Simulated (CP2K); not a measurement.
# CH6BNO2 (SMILES OBNCO) at GFN2-xTB

What is the energy change on altering one bond length of CH6BNO2 at GFN2-xTB? 

The calculation is run with CP2K 2026.2.

4 further runs of the same task are left out: 4 set aside as unsound or not needed.

## 1. Starting point

CH6BNO2: 11 atoms, total charge 0, spin state singlet. As SMILES, `OBNCO`. The shape is that of a PBE0-D4/def2-TZVP optimisation. This is a higher conformer, about 10 kJ/mol above the lowest found by a separate search.

Bond lengths: O1–B2 1.362 Å, B2–N3 1.416 Å, N3–C4 1.423 Å, C4–O5 1.424 Å, O1–H6 0.965 Å, B2–H7 1.197 Å, N3–H8 1.004 Å, C4–H9 1.100 Å, C4–H10 1.096 Å, O5–H11 0.962 Å. Some angles: O1–B2–N3 121.8°, B2–N3–C4 124.5°, N3–C4–O5 109.1°, O1–B2–H7 118.8°, N3–B2–H7 119.3°, B2–O1–H6 111.4°, B2–N3–H8 119.6°, C4–N3–H8 115.8°, N3–C4–H9 110.6°, N3–C4–H10 109.5°.

## 2. The energy at GFN2-xTB

File gas.inp:

```
&GLOBAL
 PROJECT gas
 RUN_TYPE ENERGY
 PRINT_LEVEL MEDIUM
&END GLOBAL

&FORCE_EVAL
 METHOD Quickstep
 &DFT
  CHARGE 0
  MULTIPLICITY 1
  &QS
   METHOD XTB
   EPS_DEFAULT 1.0E-10
   &XTB
    GFN_TYPE TBLITE
    &TBLITE
     METHOD GFN2
    &END TBLITE
    CHECK_ATOMIC_CHARGES F
   &END XTB
  &END QS
  &POISSON
   PERIODIC NONE
   POISSON_SOLVER ANALYTIC
  &END POISSON
  &SCF
   SCF_GUESS ATOMIC
   EPS_SCF 1.0E-06
   MAX_SCF 150
   ADDED_MOS 2
   &DIAGONALIZATION
    ALGORITHM STANDARD
   &END DIAGONALIZATION
   &MIXING
    METHOD DIRECT_P_MIXING
    ALPHA 0.4
   &END MIXING
   &SMEAR ON
    METHOD FERMI_DIRAC
    ELECTRONIC_TEMPERATURE [K] 300
   &END SMEAR
  &END SCF
  # extra output
  &PRINT
   &MOMENTS
    PERIODIC F
    REFERENCE COM
    MAX_MOMENT 1
   &END MOMENTS
   &MO ON
    ENERGIES T
    OCCUPATION_NUMBERS T
    NDIGITS 6
    &EACH
     QS_SCF 0
    &END EACH
    ADD_LAST NUMERIC
   &END MO
   &HIRSHFELD OFF
   &END HIRSHFELD
  &END PRINT
 &END DFT
 &SUBSYS
  &CELL
   ABC [angstrom] 11.9 13.8 14.8
   PERIODIC NONE
  &END CELL
  &COORD
   SCALED T
   O    0.48032353   0.63613406   0.52860135
   B    0.49833193   0.55707609   0.58175676
   N    0.51449160   0.46353986   0.54465541
   C    0.50476050   0.44088768   0.45121622
   O    0.58106303   0.49963406   0.40126351
   H    0.49876050   0.62290217   0.46635135
   H    0.49963445   0.56719203   0.66208784
   H    0.53992857   0.40910507   0.58473649
   H    0.41893697   0.45524275   0.42709459
   H    0.52296218   0.36386594   0.44085811
   H    0.56755042   0.48933696   0.33791216
  &END COORD
 &END SUBSYS
&END FORCE_EVAL
```

The run is started by

```sh
$ OMP_NUM_THREADS=1 cp2k.psmp -i gas.inp -o gas.out
```

Standard output:

```text
CP2K| version string:                                       CP2K version 2026.2
[...]
 GLOBAL| Method name                                                        CP2K
[...]
 GLOBAL| Run type                                                         ENERGY
[...]
                             - Atoms:                                         11
[...]
                             - Spherical basis functions:                     26
[...]
 Number of electrons:                                                         30
[...]
  *** SCF run converged in    13 steps ***
[...]
  Fermi energy:                                                -0.18209444320204
[...]
 TB_DIPOLE| Moment [Debye]         -0.39206761      -2.12242504      -1.74696411
 TB_DIPOLE| Derivative [a.u.]       0.00000000       0.00000000       0.00000000
[...]
 ENERGY| Total FORCE_EVAL ( QS ) energy [hartree]            -17.545247508896519
[...]
```

It took 0.22 s on 1 thread of Arm Neoverse V2, shared host.

## 3. The distorted shape, same level

File molecule.inp:

```
&GLOBAL
    PROJECT_NAME molecule
    RUN_TYPE ENERGY
    PRINT_LEVEL MEDIUM
&END GLOBAL

&FORCE_EVAL
    METHOD QS
    &DFT
        CHARGE 0
        MULTIPLICITY 1
        &QS
            METHOD XTB
            EPS_DEFAULT 1.0E-10
            &XTB
                GFN_TYPE TBLITE
                &TBLITE
                    METHOD GFN2
                &END TBLITE
                CHECK_ATOMIC_CHARGES F
            &END XTB
        &END QS
        ! no periodic images
        &POISSON
            PERIODIC NONE
            POISSON_SOLVER ANALYTIC
        &END POISSON
        &SCF
            SCF_GUESS ATOMIC
            EPS_SCF 1.0E-06
            MAX_SCF 150
            ADDED_MOS 2
            &DIAGONALIZATION
                ALGORITHM STANDARD
            &END DIAGONALIZATION
            &MIXING
                METHOD DIRECT_P_MIXING
                ALPHA 0.4
            &END MIXING
            &SMEAR ON
                METHOD FERMI_DIRAC
                ELECTRONIC_TEMPERATURE [K] 300
            &END SMEAR
        &END SCF
        &PRINT
            &MOMENTS
                PERIODIC F
                REFERENCE COM
                MAX_MOMENT 1
            &END MOMENTS
            &MO ON
                ENERGIES T
                OCCUPATION_NUMBERS T
                NDIGITS 6
                &EACH
                    QS_SCF 0
                &END EACH
                ADD_LAST NUMERIC
            &END MO
            &HIRSHFELD OFF
            &END HIRSHFELD
        &END PRINT
    &END DFT
    &SUBSYS
        ! box in angstrom
        &CELL
            ABC [angstrom] 11.9 13.9 15.5
            PERIODIC NONE
        &END CELL
        &COORD
            SCALED T
            O    0.48518933   0.64077723   0.54961552
            B    0.50319773   0.56228802   0.60037035
            N    0.51935739   0.46942471   0.56494455
            C    0.50476050   0.43569040   0.43111352
            O    0.58106303   0.49401414   0.38341674
            H    0.50362630   0.62764054   0.49017681
            H    0.50450025   0.57233119   0.67707358
            H    0.54479437   0.41538155   0.60321552
            H    0.41893697   0.44994219   0.40808126
            H    0.52296218   0.35922277   0.42122319
            H    0.56755042   0.48379112   0.32292642
        &END COORD
    &END SUBSYS
&END FORCE_EVAL
```

The run is started by

```sh
$ OMP_NUM_THREADS=1 cp2k.psmp molecule.inp > molecule.out
```

Standard output:

```text
CP2K| version string:                                       CP2K version 2026.2
[...]
 GLOBAL| Method name                                                        CP2K
[...]
 GLOBAL| Run type                                                         ENERGY
[...]
                             - Atoms:                                         11
[...]
                             - Spherical basis functions:                     26
[...]
 Number of electrons:                                                         30
[...]
  *** SCF run converged in    17 steps ***
[...]
  Fermi energy:                                                -0.33170016671871
[...]
 TB_DIPOLE| Moment [Debye]         -0.40033656      -2.07300817      -2.17490935
 TB_DIPOLE| Derivative [a.u.]       0.00000000       0.00000000       0.00000000
[...]
 ENERGY| Total FORCE_EVAL ( QS ) energy [hartree]            -17.432620051299686
[...]
```

It took 0.22 s on 1 thread of Arm Neoverse V2, shared host.

## 4. Outcome

At GFN2-xTB:

| quantity | value |
| --- | --- |
| first shape: total energy | -17.54525 Eh |
| first shape: dipole moment (from atomic charges alone) | 2.78 D |
| first shape: HOMO energy | -10.56 eV |
| first shape: LUMO energy | -4.06 eV |
| first shape: HOMO–LUMO gap | 6.50 eV |
| first shape: dispersion energy | -12.98 kJ/mol |
| distorted shape: total energy | -17.43262 Eh |
| distorted shape: dipole moment (from atomic charges alone) | 3.03 D |
| distorted shape: HOMO energy | -10.32 eV |
| distorted shape: LUMO energy | -8.13 eV |
| distorted shape: HOMO–LUMO gap | 2.19 eV |
| distorted shape: dispersion energy | -12.10 kJ/mol |
| energy change with the N3–C4 bond stretched from 1.423 to 2.134 Å | 3.065 eV |

**Reading.** With the N3–C4 bond stretched from 1.423 to 2.134 Å the energy rises by 3.06 eV (296 kJ/mol). The first shape isn't relaxed at this level, so the change isn't measured from a minimum. The dipole (first shape) comes from point charges on the atoms alone, without atomic dipoles, so it is partial. The dipole (distorted shape) comes from point charges on the atoms alone, without atomic dipoles, so it is partial.
